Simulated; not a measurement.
## GaB: the effect of target pressure

GaB:

```
CELL_PARAMETERS angstrom
2.71824 0.00000 0.00000
0.00000 2.71824 0.00000
0.00000 0.00000 3.23621
ATOMIC_POSITIONS crystal
Ga 0.50000 0.50000 0.50000
B 0.00000 0.00000 0.00000
```

The cell was built by a generator and needn't be a form met in nature.

Alike in all runs:

| Property | Result |
| --- | --- |
| Program | unnamed code |
| Task | relaxation of cell and atoms |
| Functional | PBE |
| Potentials or basis | built-in PAW |
| Cutoff | 420 eV (not typed: the program's choice for these potentials) |
| k mesh | 10 × 10 × 8 |
| Occupations | fermi-dirac, width 0.05 eV |
| Spin | no spin polarisation |

Each run relaxes the cell or the atoms first.

| target pressure | relaxed volume (Å³/atom) |
| --- | --- |
| 0 GPa | ? |
| 2 GPa | 11.73 |
| 5 GPa | 11.42 |
| 10 GPa | 10.97 |
| 20 GPa | 10.32 |
| 30 GPa | 9.83 |

Problem. What does the run with target pressure 0 GPa give?

Solution. Relaxed volume 11.95 Å³/atom.

Worked out: In Murnaghan's law V^(-B') rises as a straight line in P. The other rows fit best with B' = 4.7, V0 = 11.98 Å³/atom and B0 = 92 GPa, which gives 11.98 Å³/atom at 0 GPa, against the run's 11.95.

Caveats: the plane-wave basis is chosen anew once the cell has moved, so the energies of steps on either side of that aren't comparable; the volume moved by over 15 % (some runs).

Timing: 6 timed runs behind this (PBE cell relaxation; inputs of 2 atoms) took 3.9 to 10 s of wall time each (median 6.6 s), on 2 threads of Intel Xeon Platinum 8375C (Ice Lake). Launch command: `dft run input.yaml --threads 2 --pin off --max-ram 5632MiB --backend cpu --events-out ev --progress --plain --runs-dir out`. The hosts were shared, so the times are rough. The program was a development build.
